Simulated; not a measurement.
# LaN: how the settings move a single-point run, part 2 of 2

How sensitive is a single-point run of LaN to its settings? A reference run comes first, then six runs with altered input. The cell is built on a prototype (CsCl type) and needn't be the phase found in nature.

Reference level DFT, HSE06, plane waves, PAW. Earlier steps stand in the parts before.

## 6. Changed: exchange pbe, correlation pbe, coeff 0.05, omega 0.1

File input.yaml:

```yaml
crystal:
  lattice:
    - [3.1661152769, 0.0, 0.0]
    - [0.0, 3.1661152769, 0.0]
    - [0.0, 0.0, 3.1661152769]
  atoms:
    - { symbol: La, position: [0.0, 0.0, 0.0] }
    - { symbol: "N", position: [0.5, 0.5, 0.5] }
kpoints:
  mp_grid: { grid: [4, 4, 4] }
hamiltonian:
  xc: { exchange: pbe, correlation: pbe, exx: { coeff: 0.05, omega: 0.1 } }
scf:
  occupations: { method: fermi_dirac, width: 0.02 }
  n_extra_bands: 4
output:
  forces: true
  stress: true
  eigenvalues: true
```

Run with:

```bash
dft run input.yaml --threads 4 --pin off --max-ram 3686MiB --backend cpu --events-out ev --progress --plain --runs-dir out
```

Log, shortened:

```text
Warning: output.stress: scf.convergence.dr2_threshold = 1e-7 eV (the SCF's general default) is looser than the 2e-10 eV advised for a printed stress (1e-10 eV for each atom of the cell: 2). What an SCF threshold leaves in a stress goes as its square root, and in the free energy as the [...]
Warning: output.stress: scf.exx.energy_threshold = 1e-6 eV is looser than the 2e-8 eV advised for a stress under a hybrid functional (1e-8 eV for each atom of the cell: 2). Every SCF of the exchange loop can meet its threshold on dr2 while the loop round them stops early: no threshold on [...]
Warning: RAYON_NUM_THREADS=4 ignored (pool sized by the plan → 4); use --threads N
scf.n_extra_bands = 4 over 8 filled bands (N_el = 16.0): the run solves 12 bands
[...]
Pseudopotentials: kind: paw
Pseudopotential: La, paw, valence charge 11, recommended cutoff 420 eV (normal), La.paw
Pseudopotential: N, paw, valence charge 5, recommended cutoff 420 eV (normal), N.paw
Functional definition: unnamed
[...]
Crystal: 2 atoms, lattice volume = 31.738 Å³
Basis set: ecut = 420 eV, 619 PW (Γ), exchange–correlation on 48×48×48 points (8 copies of the dense FFT grid, shifted against one another)
[...]
SCF iter   3: F=-6636.317715 eV  HF=-6636.317715 eV  |F-HF|=5.18e-11  |Δ(HF+E_count)|=   1.63e-8  Δρ=2.04e-6  dr2=4.64e-10  ethr=5.04e-10  ⟨swp⟩=3.8  Hψ=248  notcnv=0  defer=1
[...]
hybrid outer 2: dexx = +9.879e-10 eV, tail = 1.29e-9 eV, Δε = 3.87e-4 eV (about 4.42e-5 eV left of the loop's levels)
hybrid SCF converged: 2 outer / 9 inner (+11 warm-up), last move |dexx| = 9.88e-10 eV, tail = 1.29e-9 eV
Stability not checked: this state was not tested for a lower state beside it, because the functional holds exact exchange (a hybrid, or Hartree-Fock), whose exchange loop this test does not read (fock_operator; see scf.lower_state_search)
Free energy (F): -6636.317715 eV
Frozen-core exchange: fock
[...]
E sigma→0 (E₀):  -6636.316870 eV
Entropy (-TS):   -0.001690 eV (-0.845 meV/atom)
Fermi energy:    14.371138 eV
[...]
--- Forces (eV/Å), atoms counted from 1 ---
  atom   1  La    -0.00000000    -0.00000000    -0.00000000
  atom   2  N      0.00000000     0.00000000     0.00000000
[...]
--- Stress (GPa, compression-positive) ---
       -0.683627       0.000000       0.000000
        0.000000      -0.683627       0.000000
        0.000000       0.000000      -0.683627
  P = ⅓ Tr σ = -0.6836 GPa (-6.836 kbar)
--- Band table (eV; the first three rows and the last of 10) ---
  k-point 0: bands = ["-18.4103", "-0.4603", "-0.4603", "-0.4603", "1.6344", "13.8976", "13.8976", "14.5993", "14.5993", "14.5993", "17.9872", "17.9872"]
[...]
```

Wall time 12 s (4 threads of an x86-64 CPU, shared host); peak memory 0.62 GiB.

After a change of functional the difference of the totals has no physical meaning; the pressure goes from -2.3 to -0.7 GPa. At this fixed cell a higher pressure means that this functional prefers a larger volume than the reference.

## 7. A further run, with the input changed

File input.yaml:

```yaml
crystal:
  lattice:
    - [3.1661152769, 0.0, 0.0]
    - [0.0, 3.1661152769, 0.0]
    - [0.0, 0.0, 3.1661152769]
  atoms:
    - { symbol: La, position: [0.0, 0.0, 0.0] }
    - { symbol: "N", position: [0.5, 0.5, 0.5] }
kpoints:
  mp_grid: { grid: [4, 4, 4] }
hamiltonian:
  xc: hse06
scf:
  occupations: { method: fermi_dirac, width: 0.02 }
  n_extra_bands: 4
  convergence: { dr2_threshold: 0.0001 }
  max_iter: 83
output:
  forces: true
  stress: true
  eigenvalues: true
```

Run with:

```bash
dft run input.yaml --threads 4 --pin off --max-ram 3686MiB --backend cpu --events-out ev --progress --plain --runs-dir out
```

Log, shortened:

```text
Warning: scf.convergence.dr2_threshold = 1e-4 eV is looser than this run's default, which is 1e-7 eV or tighter. The error in the forces grows as the threshold's square root, so leave the key out unless less accurate forces are enough
Warning: output.stress: scf.convergence.dr2_threshold = 1e-4 eV is looser than the 2e-10 eV advised for a printed stress (1e-10 eV for each atom of the cell: 2). What an SCF threshold leaves in a stress goes as its square root, and in the free energy as the threshold itself, and one [...]
Warning: output.stress: scf.exx.energy_threshold = 1e-6 eV is looser than the 2e-8 eV advised for a stress under a hybrid functional (1e-8 eV for each atom of the cell: 2). Every SCF of the exchange loop can meet its threshold on dr2 while the loop round them stops early: no threshold on [...]
Warning: RAYON_NUM_THREADS=4 ignored (pool sized by the plan → 4); use --threads N
scf.n_extra_bands = 4 over 8 filled bands (N_el = 16.0): the run solves 12 bands
[...]
[... 4 set-up lines as earlier in the session ...]
[...]
Crystal: 2 atoms, lattice volume = 31.738 Å³
[...]
Frozen-core exchange: fock
[...]
hybrid outer 1: dexx = +2.068e-2 eV, tail = 8.15e-5 eV
[...]
Frozen-core exchange: fock
[...]
SCF iter   6: F=-6639.749184 eV  HF=-6639.749184 eV  |F-HF|=4.98e-10  |Δ(HF+E_count)|=   2.06e-8  Δρ=1.62e-6  dr2=6.26e-10  ethr=6.09e-10  ⟨swp⟩=4.7  Hψ=315  notcnv=0  defer=2
[...]
hybrid outer 2: dexx = +1.614e-6 eV, tail = 2.14e-8 eV, Δε = 7.08e-3 eV (about 1.82e-4 eV left of the loop's levels)
hybrid SCF converged: 2 outer / 11 inner (+8 warm-up), last move |dexx| = 1.61e-6 eV, tail = 2.14e-8 eV
Stability not checked: this state was not tested for a lower state beside it, because the functional holds exact exchange (a hybrid, or Hartree-Fock), whose exchange loop this test does not read (fock_operator; see scf.lower_state_search)
Free energy (F): -6639.749184 eV
Frozen-core exchange: fock
[...]
E sigma→0 (E₀):  -6639.748587 eV
Entropy (-TS):   -0.001194 eV (-0.597 meV/atom)
Fermi energy:    14.325948 eV
[...]
--- Forces (eV/Å), atoms counted from 1 ---
  atom   1  La    -0.00000000     0.00000000     0.00000000
  atom   2  N      0.00000000     0.00000000    -0.00000000
[...]
--- Stress (GPa, compression-positive) ---
       -2.336762       0.000000       0.000000
        0.000000      -2.336762       0.000000
        0.000000       0.000000      -2.336762
  P = ⅓ Tr σ = -2.3368 GPa (-23.368 kbar)
--- Band table (eV; the first three rows and the last of 10) ---
  k-point 0: bands = ["-20.7260", "-1.7909", "-1.7909", "-1.7909", "0.1553", "14.0280", "14.0280", "14.3398", "14.3398", "14.3398", "19.4889", "19.4889"]
[...]
```

Wall time 15 s (4 threads of an x86-64 CPU, shared host); peak memory 0.62 GiB.

## 8. Checking the result

The run converged and reported no error, with warnings (filled band counts differ across k points, force scf threshold loose, stress exchange threshold loose). Its log warns: «scf.convergence.dr2_threshold = 1e-4 eV is looser than this run's default, which is 1e-7 eV or tighter. The error in the forces grows as the threshold's square root ...»

The threshold asked is loose, but the program put off the close and ended at dr2 = 8.9e-10, so little accuracy was lost here.

To undo it: delete scf.convergence.dr2_threshold (the default then holds).

With the changed convergence setting the energy agrees within 0.5 meV/atom. Cost: 19 SCF cycles against 22.

## 9. Changed: occupations.method cold, occupations.width 0.5

File input.yaml:

```yaml
crystal:
  lattice:
    - [3.1661152769, 0.0, 0.0]
    - [0.0, 3.1661152769, 0.0]
    - [0.0, 0.0, 3.1661152769]
  atoms:
    - { symbol: La, position: [0.0, 0.0, 0.0] }
    - { symbol: "N", position: [0.5, 0.5, 0.5] }
kpoints:
  mp_grid: { grid: [4, 4, 4] }
hamiltonian:
  xc: hse06
scf:
  occupations: { method: cold, width: 0.5 }
  n_extra_bands: 4
output:
  forces: true
  stress: true
  eigenvalues: true
```

Run with:

```bash
dft run input.yaml --threads 4 --pin off --max-ram 3686MiB --backend cpu --events-out ev --progress --plain --runs-dir out
```

Log, shortened:

```text
Warning: output.stress: scf.convergence.dr2_threshold = 1e-7 eV (the SCF's general default) is looser than the 2e-10 eV advised for a printed stress (1e-10 eV for each atom of the cell: 2). What an SCF threshold leaves in a stress goes as its square root, and in the free energy as the [...]
Warning: output.stress: scf.exx.energy_threshold = 1e-6 eV is looser than the 2e-8 eV advised for a stress under a hybrid functional (1e-8 eV for each atom of the cell: 2). Every SCF of the exchange loop can meet its threshold on dr2 while the loop round them stops early: no threshold on [...]
Warning: RAYON_NUM_THREADS=4 ignored (pool sized by the plan → 4); use --threads N
scf.n_extra_bands = 4 over 8 filled bands (N_el = 16.0): the run solves 12 bands
[...]
[... 4 set-up lines as earlier in the session ...]
[...]
Crystal: 2 atoms, lattice volume = 31.738 Å³
Basis set: ecut = 420 eV, 619 PW (Γ), exchange–correlation on 48×48×48 points (8 copies of the dense FFT grid, shifted against one another)
[...]
hybrid SCF converged: 2 outer / 13 inner (+12 warm-up), last move |dexx| = 3.00e-6 eV, tail = 4.62e-8 eV
Stability not checked: this state was not tested for a lower state beside it, because the functional holds exact exchange (a hybrid, or Hartree-Fock), whose exchange loop this test does not read (fock_operator; see scf.lower_state_search)
Free energy (F): -6639.708148 eV
Frozen-core exchange: fock
[...]
E sigma→0 (E₀):  -6639.750815 eV
Entropy (-TS):   0.127999 eV (63.999 meV/atom)
Fermi energy:    14.044881 eV
Step filling:    the computed levels leave a gap of 0.0000 eV = 0.0 smearing widths at the electron count; against every level under it full and every level over it empty, smearing changes F+E_penalty+E_count by +37.683 meV and its σ→0 estimate by -4.983 meV
[...]
--- Forces (eV/Å), atoms counted from 1 ---
  atom   1  La    -0.00000000    -0.00000000     0.00000000
  atom   2  N      0.00000000    -0.00000000    -0.00000000
[...]
--- Stress (GPa, compression-positive) ---
       -2.015891       0.000000       0.000000
        0.000000      -2.015891       0.000000
        0.000000      -0.000000      -2.015891
  P = ⅓ Tr σ = -2.0159 GPa (-20.159 kbar)
--- Band table (eV; the first three rows and the last of 10) ---
  k-point 0: bands = ["-20.7459", "-1.8124", "-1.8124", "-1.8124", "0.1875", "14.0959", "14.0959", "14.3913", "14.3913", "14.3913", "19.4726", "19.4726"]
[...]
```

It took 15 s on 4 threads of an x86-64 CPU, shared host; peak memory 0.62 GiB.

Changing the smearing moves the energy by -1.1 meV/atom (σ→0 values), and the pressure goes from -2.3 to -2.0 GPa. Cost: 25 SCF cycles against 22.

## 10. All runs together

What follows sums up all 2 parts.

```
                                                      run     ending        energy change  pressure (GPa)  gap (eV)  force (eV/Å)  cycles   time
                                                reference  converged                    0            -2.3      0.00          0.00      22   14 s
       1: mp_grid.grid [6, 6, 6], xc pbesol, accuracy low  converged       not comparable            -5.2      0.00          0.00       6  1.1 s
2: exchange pbe, correlation pbe, coeff 0.2, omega 0.2078  converged       not comparable            -1.9      0.00          0.00      22   14 s
   3: exchange pbe, correlation pbe, coeff 0.2, omega 0.3  converged       not comparable            -1.8      0.00          0.00      24   14 s
  4: exchange pbe, correlation pbe, coeff 0.05, omega 0.1  converged       not comparable            -0.7      0.00          0.00      20   12 s
                                  5: dr2_threshold 0.0001  converged         0.0 meV/atom            -2.3      0.00          0.00      19   15 s
        6: occupations.method cold, occupations.width 0.5  converged  -1.1 meV/atom (σ→0)            -2.0      0.00          0.00      25   15 s
```

Residual by cycle in the longest SCF loop of each run; runs are numbered as in the table. The quantity is the density residual dr2, in eV.

```
cycle  reference    run 1    run 2    run 3    run 4    run 5    run 6
    1     0.0207   0.0285   0.0203   0.0203   0.0191   0.0207  0.00964
    2     0.0875   0.0419    0.084   0.0841   0.0737   0.0875  0.00321
    3    0.00187  0.00106  0.00185  0.00185   0.0017  0.00187   7.5e-4
    4    0.00136   2.0e-5  0.00138  0.00138   9.0e-4  0.00136   1.4e-4
    5     5.2e-4   5.5e-7   5.3e-4   5.3e-4   4.0e-4   5.2e-4   3.5e-4
    6     9.1e-6   5.2e-9   6.4e-6   6.5e-6   4.1e-6   9.1e-6   2.4e-5
    7     4.8e-6        -   2.3e-6   2.3e-6   6.0e-7   4.8e-6   7.8e-6
    8     1.6e-7        -   7.6e-7   7.1e-7   2.1e-6   1.6e-7   1.3e-7
    9     5.1e-8        -   2.5e-7   2.4e-7   7.3e-9        -   5.2e-9
   10     2.2e-9        -   4.8e-9   2.6e-9   2.0e-9        -   1.1e-8
   11    6.5e-11        -  7.0e-10  2.7e-10  3.4e-10        -   1.1e-9
   12          -        -        -        -        -        -  1.5e-10
```

Of the variants the dearest is «occupations.method cold, occupations.width 0.5» (15 s), the cheapest «mp_grid.grid [6, 6, 6], xc pbesol, accuracy low» (1.1 s), on a shared host.
